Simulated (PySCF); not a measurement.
# CoN3H6: ligand-field states, part 2 of 2

PySCF 2.14.0. Atoms count from 0. Earlier steps stand in the parts before.

## Step 5: Ligand-field states: state-averaged CASSCF (avg hs)

The job: settings as JSON, then the geometry in Å.

```
{"job": {"kind": "lf", "basis": {"metal": "x2c-TZVPall", "ligand": "x2c-SVPall"}, "nevpt": true, "avg": "hs"}, "charge": 0, "metal": "Co", "open_shell": "d6"}
Co     0.000000     0.000000     0.000000
N      1.820422     0.000009     0.000000
H      2.399822     0.826276     0.000000
H      2.399830    -0.826252    -0.000000
N     -0.910219     1.576527     0.000000
H     -1.915487     1.665169     0.000000
H     -0.484360     2.491440     0.000000
N     -0.910203    -1.576536    -0.000000
H     -0.484335    -2.491445    -0.000000
H     -1.915470    -1.665188    -0.000000
```

Level: state-averaged CASSCF of the metal d shell, SC-NEVPT2 on the averaged canonical orbitals, state-interaction spin-orbit coupling.

What it wrote:

```text
basis functions 120, electrons 54, active (6e, 5o)
stage 1: DIIS on the effective Fock matrix, level shift 0.30
cycle   1  E = -1550.9816338282  dE = -1.551e+03  max|g| = 3.605e+00
cycle   2  E = -1555.7614718407  dE = -4.780e+00  max|g| = 2.138e+00
cycle   3  E = -1557.5852391628  dE = -1.824e+00  max|g| = 1.913e+00
cycle   4  E = -1558.1363961387  dE = -5.512e-01  max|g| = 3.694e-01
cycle   5  E = -1558.3888623562  dE = -2.525e-01  max|g| = 3.118e-01
cycle   6  E = -1558.2120861610  dE =  1.768e-01  max|g| = 3.314e-01
cycle   7  E = -1558.4406631536  dE = -2.286e-01  max|g| = 2.406e-01
cycle   8  E = -1558.1759759798  dE =  2.647e-01  max|g| = 3.630e-01
cycle   9  E = -1558.0400394182  dE =  1.359e-01  max|g| = 6.292e-01
cycle  10  E = -1557.7537362012  dE =  2.863e-01  max|g| = 9.054e-01
cycle  11  E = -1557.2219478668  dE =  5.318e-01  max|g| = 1.112e+00
cycle  12  E = -1556.7748973314  dE =  4.471e-01  max|g| = 1.257e+00
cycle  13  E = -1556.4099783932  dE =  3.649e-01  max|g| = 1.371e+00
cycle  14  E = -1556.0920519998  dE =  3.179e-01  max|g| = 1.421e+00
cycle  15  E = -1556.0422892046  dE =  4.976e-02  max|g| = 1.582e+00
stage 2: quasi-Newton rotations from the point of smallest gradient
cycle  17  E = -1558.5917980840  dE = -1.511e-01  max|g| = 1.691e-01
cycle  18  E = -1558.5953722923  dE = -3.574e-03  max|g| = 1.140e-01
cycle  20  E = -1558.5982898795  dE = -2.918e-03  max|g| = 1.795e-01
cycle  21  E = -1558.6140742084  dE = -1.578e-02  max|g| = 1.770e-02
cycle  22  E = -1558.6144402204  dE = -3.660e-04  max|g| = 6.226e-03
cycle  23  E = -1558.6145576480  dE = -1.174e-04  max|g| = 2.267e-03
cycle  24  E = -1558.6145713967  dE = -1.375e-05  max|g| = 1.142e-03
cycle  25  E = -1558.6145728050  dE = -1.408e-06  max|g| = 2.671e-04
cycle  26  E = -1558.6145729809  dE = -1.759e-07  max|g| = 9.568e-05
cycle  27  E = -1558.6145730030  dE = -2.203e-08  max|g| = 2.665e-05
cycle  28  E = -1558.6145730044  dE = -1.441e-09  max|g| = 7.232e-06
converged average energy = -1558.6145730044

 mult deg   label        CASSCF/cm-1   NEVPT2/cm-1
   5   1   5A1'                0.0           0.0
   5   2   5E''             3852.7        7438.7
   5   2   5E'              9501.5       12124.4
   3   2   3E'             24004.5       21912.8
   3   1   3A2''           24395.1       22766.3
   3   1   3A1''           24678.0       23299.7
   3   1   3A2'            27099.4       23698.8
   3   2   3E'             26240.8       25764.4
   3   1   3A1'            30047.0       26655.2
   3   2   3E''            28339.6       26956.2
   3   2   3E'             28462.6       27254.7
   3   2   3E''            26572.1       28017.6
   3   2   3E''            28039.0       28528.2
   3   2   3E''            31090.7       28941.8
   3   1   3A1''           31256.8       29480.5
   3   1   3A2''           30873.8       29768.4
   3   1   3A2'            29408.1       29865.5
   3   2   3E''            32625.7       31053.9
   1   1   1A1'            33829.2       31104.9
   1   1   1A2'            33887.2       31164.2
   1   1   1A1'            36386.3       33464.3
   1   2   1E''            36836.4       34552.7
   3   2   3E'             35436.3       35201.0
   3   2   3E'             36263.6       35480.0
   1   2   1E'             37905.7       35732.6
   1   1   1A1''           39452.3       35820.5
   3   1   3A2'            34350.8       36131.8
   1   1   1A2''           39745.7       36698.1
   3   1   3A2''           36993.2       37489.6
   3   1   3A1''           37064.8       38017.3
   1   2   1E''            37834.8       38516.7
   1   1   1A1'            41772.0       38830.2
   1   2   1E'             39297.1       39077.4
   1   2   1E'             40970.3       39269.4
   1   1   1A2''           39859.1       40327.4
   3   2   3E''            42932.7       40535.2
   3   2   3E'             43300.9       40672.1
   1   2   1E'             45560.9       40934.1
   3   1   3A1'            43671.1       40951.9
   1   1   1A1''           40340.8       41142.5
   1   1   1A2''           49116.4       41839.4
   1   1   1A1''           49285.1       41843.7
   1   2   1E''            42309.8       42234.0
   1   2   1E'             44329.4       45038.1
   1   1   1A1'            45859.8       45856.3
   1   2   1E''            50931.1       46477.5
   1   1   1A1'            53828.5       48080.4
   1   2   1E'             57001.8       51466.7
   3   1   3A2'            64195.2       54424.5
   3   1   3A2''           62519.5       55254.2
   3   1   3A1''           62590.2       55346.4
   1   1   1A2'            61110.1       55636.9
   1   2   1E''            61032.8       56710.8
   3   2   3E'             66618.9       57995.6
   3   2   3E''            65444.9       59040.3
   1   1   1A1'            72941.1       62352.9
   1   2   1E'             72841.7       63136.3
   3   2   3E''            72203.5       63262.8
   1   2   1E''            74193.9       64422.3
   1   2   1E'             76517.5       68671.1

spin-orbit levels / cm-1
      0.00  x1  5A1' 0.99
     10.59  x2  5A1' 0.99
     42.13  x2  5A1' 1.00
   7192.33  x2  5E'' 0.99
   7334.57  x2  5E'' 0.99
   7480.91  x2  5E'' 0.99
   7617.23  x1  5E'' 1.00
   7641.12  x1  5E'' 0.99
   7776.64  x2  5E'' 1.00
  11645.93  x2  5E' 1.00
  11932.39  x1  5E' 0.99
  11932.77  x1  5E' 0.99
  12196.15  x2  5E' 0.99
  12440.65  x2  5E' 0.99
  12668.86  x1  5E' 0.99
  12669.14  x1  5E' 0.99
  21868.29  x2  3E' 0.94
  21885.25  x1  3E' 0.93 3A2'' 0.06
  21887.91  x1  3E' 0.95 3A1'' 0.04
  21931.81  x2  3E' 1.00
  22785.52  x2  3A2'' 0.90 3A1'' 0.06
  22823.62  x1  3A2'' 0.92 3E' 0.06
  23353.30  x1  3A1'' 0.94 3E' 0.04
  23385.20  x2  3A1'' 0.90 3A2'' 0.06 3E' 0.03
  23504.84  x1  3A2' 0.94 3E'' 0.04
  23636.12  x2  3A2' 0.95 3E'' 0.03
  25585.65  x2  3E' 0.91 3E' 0.04 3E'' 0.03
  25737.01  x2  3E' 0.97
  25896.25  x1  3E' 0.97
  25900.40  x1  3E' 0.97
```

It took 6.3 s on 1 thread of Arm Neoverse V2, shared host; peak memory 0.34 GiB.

Key values:

```
             quantity     value
spin-orbit constant ζ  534 cm⁻¹
```

Powder susceptibility:

```
T (K)  χT (cm³ K/mol)  μ(eff)
    2           0.867    2.63
   20           3.005    4.90
  100           3.218    5.07
  300           3.243    5.09
```

## Step 6: Ligand field across the series

From the NEVPT2 states (cm⁻¹; the spread is that of the fitted one-electron ligand-field levels):

```
step            setting  ground state    next state  orbital spread  Racah B    ζ  μ(eff), 300 K
   3           as given          5A1'  5E'' at 9968           11256      880  506           5.03
   4  basis x2c-TZVPall          5A1'  5E'' at 9472           11292      877  507           5.04
   5             avg hs          5A1'  5E'' at 7439           10575      925  534           5.09
```

## Step 7: Results

What follows sums up all 2 parts.

| quantity | value |
| --- | --- |
| point group | D3h |
| rotational constants (main isotopes) | 5.68, 5.67, 2.84 GHz |
| spin-orbit constant ζ (step 3, state-averaged CASSCF) | 506 cm⁻¹ |
| ground multiplicity, μ(eff) at 300 K (step 3, 3 donors at 1.82 Å) | 5, 5.03 μB |
| ground multiplicity, μ(eff) at 300 K (step 4, 3 donors at 1.82 Å) | 5, 5.04 μB |
| ground multiplicity, μ(eff) at 300 K (step 5, 3 donors at 1.82 Å) | 5, 5.09 μB |

What this shows: Relaxing lowered the energy by 0.090 eV in 4 steps; the close pair that moved most is Co0–N4, from 1.773 to 1.821 Å. In step 3, χT goes from 1.09 at 2 K to 3.17 cm³ K/mol at 300 K, as higher levels fill or mix in. The spread of the ligand-field levels runs from 10575 cm⁻¹ (avg hs) to 11292 cm⁻¹ (basis x2c-TZVPall); μ(eff) at 300 K: 5.03 to 5.09 μB.
